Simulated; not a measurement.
A first try at a geometry optimisation of C2H5GeN, SMILES [GeH3][CH]1C=N1, using the Python package of the program (0.2.0).

The script, `opt_c2h5gen.py`:
```python
"""Geometry optimisation of C2H5GeN."""

import itertools

import dft as az
from ase import Atoms
from ase.data import atomic_numbers, covalent_radii
import numpy as np

BASIS_SET = "def2-SVP"
XC = "r2scan"
VDW = "d3bj"

atoms = Atoms(["Ge", "C", "C", "N", "H", "H", "H", "H", "H"], positions=[
    (-0.6791, 0.9379, -0.0939),
    (0.6206, -0.3857, -0.4071),
    (0.6427, -1.3008, 0.5671),
    (0.1506, -1.5818, -0.6572),
    (-1.1995, 1.5369, -1.4881),
    (-1.9366, 0.3865, 0.6463),
    (-0.0919, 2.1313, 0.7453),
    (1.6143, -0.1873, -0.9547),
    (0.9673, -1.5832, 1.6252),
])
c2h5gen = az.Crystal.molecule_from_ase(atoms)

calculation = c2h5gen.calculation().basis(gaussian=BASIS_SET).functional(XC, dispersion=VDW)
symbols = [site.symbol for site in c2h5gen.cartesian_sites]
start = np.array([site.position_ang for site in c2h5gen.cartesian_sites], dtype=float)
def progress(event):
    if event["event"] == "relax_step":
        row = event["data"]
        print(f"step {row['step']:3d}  E = {row['lagrangian_ev']:.6f} eV  largest force component {row['allowed_force_max_ev_ang']:.4f} eV/A")


summary = calculation.relax(force_tolerance=0.005, max_steps=30).session().plan().execute(on_event=progress).report()
end = np.array(summary["positions_ang"])

print(f"E = {summary['free_energy_ev']:.6f} eV = {summary['free_energy_ev'] / 27.211386246:.7f} Ha")
print("converged:", summary["converged"], " doubts:", summary["published_state_doubts"] or "none")

# pairs closer than 1.2 times the sum of covalent radii, before or after
radius = [covalent_radii[atomic_numbers[s]] for s in symbols]
span = lambda where, i, j: np.linalg.norm(where[i] - where[j])
bonded = [(i, j) for i, j in itertools.combinations(range(len(symbols)), 2) if min(span(start, i, j), span(end, i, j)) < 1.2 * (radius[i] + radius[j])]
print("pair        before    after (A)")
for i, j in bonded:
    print(f"{symbols[i]}{i}-{symbols[j]}{j}".ljust(10), f"{span(start, i, j):8.4f} {span(end, i, j):8.4f}")
```

`python opt_c2h5gen.py` gives:
```text
DeckWarning: the engine holds no damping parameters fitted to this dispersion correction and functional, so the run takes those fitted to r2scan beside the three-body term, which d3bj leaves out (hamiltonian.dispersion, under Limitations)
step   1  E = -60146.824296 eV  largest force component 10.0879 eV/A
step   2  E = -60148.448843 eV  largest force component 4.3431 eV/A
step   3  E = -60148.788541 eV  largest force component 1.4038 eV/A
step   4  E = -60148.840525 eV  largest force component 0.4527 eV/A
step   5  E = -60148.854216 eV  largest force component 0.2624 eV/A
step   6  E = -60148.856458 eV  largest force component 0.0995 eV/A
step   7  E = -60148.856851 eV  largest force component 0.0318 eV/A
step   8  E = -60148.857070 eV  largest force component 0.0208 eV/A
step   9  E = -60148.857418 eV  largest force component 0.0537 eV/A
step  10  E = -60148.857690 eV  largest force component 0.0503 eV/A
step  11  E = -60148.857860 eV  largest force component 0.0339 eV/A
step  12  E = -60148.857987 eV  largest force component 0.0161 eV/A
step  13  E = -60148.858010 eV  largest force component 0.0129 eV/A
step  14  E = -60148.858017 eV  largest force component 0.0072 eV/A
step  15  E = -60148.858019 eV  largest force component 0.0036 eV/A
Traceback (most recent call last):
  File "opt_c2h5gen.py", line 36, in <module>
    summary = calculation.relax(force_tolerance=0.005, max_steps=30).session().plan().execute(on_event=progress).report()
TypeError: 'dict' object is not callable
```
(Warnings from the package without file and line.)

Why does it end like this?

The fault: report is a dict, not a method. Mended:

Script `opt_c2h5gen.py`:
```python
"""Geometry optimisation of C2H5GeN."""

import itertools

import dft as az
from ase import Atoms
from ase.data import atomic_numbers, covalent_radii
import numpy as np

BASIS_SET = "def2-SVP"
XC = "r2scan"
VDW = "d3bj"

atoms = Atoms(["Ge", "C", "C", "N", "H", "H", "H", "H", "H"], positions=[
    (-0.6791, 0.9379, -0.0939),
    (0.6206, -0.3857, -0.4071),
    (0.6427, -1.3008, 0.5671),
    (0.1506, -1.5818, -0.6572),
    (-1.1995, 1.5369, -1.4881),
    (-1.9366, 0.3865, 0.6463),
    (-0.0919, 2.1313, 0.7453),
    (1.6143, -0.1873, -0.9547),
    (0.9673, -1.5832, 1.6252),
])
c2h5gen = az.Crystal.molecule_from_ase(atoms)

calculation = c2h5gen.calculation().basis(gaussian=BASIS_SET).functional(XC, dispersion=VDW)
symbols = [site.symbol for site in c2h5gen.cartesian_sites]
start = np.array([site.position_ang for site in c2h5gen.cartesian_sites], dtype=float)
def progress(event):
    if event["event"] == "relax_step":
        row = event["data"]
        print(f"step {row['step']:3d}  E = {row['lagrangian_ev']:.6f} eV  largest force component {row['allowed_force_max_ev_ang']:.4f} eV/A")


summary = calculation.relax(force_tolerance=0.005, max_steps=100).session().plan().execute(on_event=progress).report
end = np.array(summary["positions_ang"])

print(f"E = {summary['free_energy_ev']:.6f} eV = {summary['free_energy_ev'] / 27.211386246:.7f} Ha")
print("converged:", summary["converged"], " doubts:", summary["published_state_doubts"] or "none")

# pairs closer than 1.2 times the sum of covalent radii, before or after
radius = [covalent_radii[atomic_numbers[s]] for s in symbols]
span = lambda where, i, j: np.linalg.norm(where[i] - where[j])
bonded = [(i, j) for i, j in itertools.combinations(range(len(symbols)), 2) if min(span(start, i, j), span(end, i, j)) < 1.2 * (radius[i] + radius[j])]
print("pair        before    after (A)")
for i, j in bonded:
    print(f"{symbols[i]}{i}-{symbols[j]}{j}".ljust(10), f"{span(start, i, j):8.4f} {span(end, i, j):8.4f}")
```

With that change:

```console
$ python opt_c2h5gen.py
DeckWarning: the engine holds no damping parameters fitted to this dispersion correction and functional, so the run takes those fitted to r2scan beside the three-body term, which d3bj leaves out (hamiltonian.dispersion, under Limitations)
step   1  E = -60146.824296 eV  largest force component 10.0879 eV/A
step   2  E = -60148.448843 eV  largest force component 4.3431 eV/A
step   3  E = -60148.788541 eV  largest force component 1.4038 eV/A
step   4  E = -60148.840525 eV  largest force component 0.4527 eV/A
step   5  E = -60148.854216 eV  largest force component 0.2624 eV/A
step   6  E = -60148.856458 eV  largest force component 0.0995 eV/A
step   7  E = -60148.856851 eV  largest force component 0.0318 eV/A
step   8  E = -60148.857070 eV  largest force component 0.0208 eV/A
step   9  E = -60148.857418 eV  largest force component 0.0537 eV/A
step  10  E = -60148.857690 eV  largest force component 0.0503 eV/A
step  11  E = -60148.857860 eV  largest force component 0.0339 eV/A
step  12  E = -60148.857987 eV  largest force component 0.0161 eV/A
step  13  E = -60148.858010 eV  largest force component 0.0129 eV/A
step  14  E = -60148.858017 eV  largest force component 0.0072 eV/A
step  15  E = -60148.858019 eV  largest force component 0.0036 eV/A
E = -60148.858028 eV = -2210.4297622 Ha
converged: True  doubts: none
pair        before    after (A)
Ge0-C1       1.8813   1.9545
Ge0-H4       1.6042   1.5361
Ge0-H5       1.5599   1.5358
Ge0-H6       1.5727   1.5383
C1-C2        1.3368   1.4540
C1-N3        1.3092   1.5664
C1-H7        1.1518   1.1019
C2-N3        1.3491   1.2535
C2-H8        1.1422   1.0953
```
(Warnings from the package without file and line.)

Total energies depend on the basis set; only differences at equal settings carry meaning. The end point is the stationary point reached from this start; no frequency run checks that it is a minimum, and the basis set is modest. A dispersion term here runs with damping parameters fitted for another variant or functional. Wall time of the script: 81 s on 1 thread of Arm Neoverse V2 (shared host), peak memory 0.28 GiB.
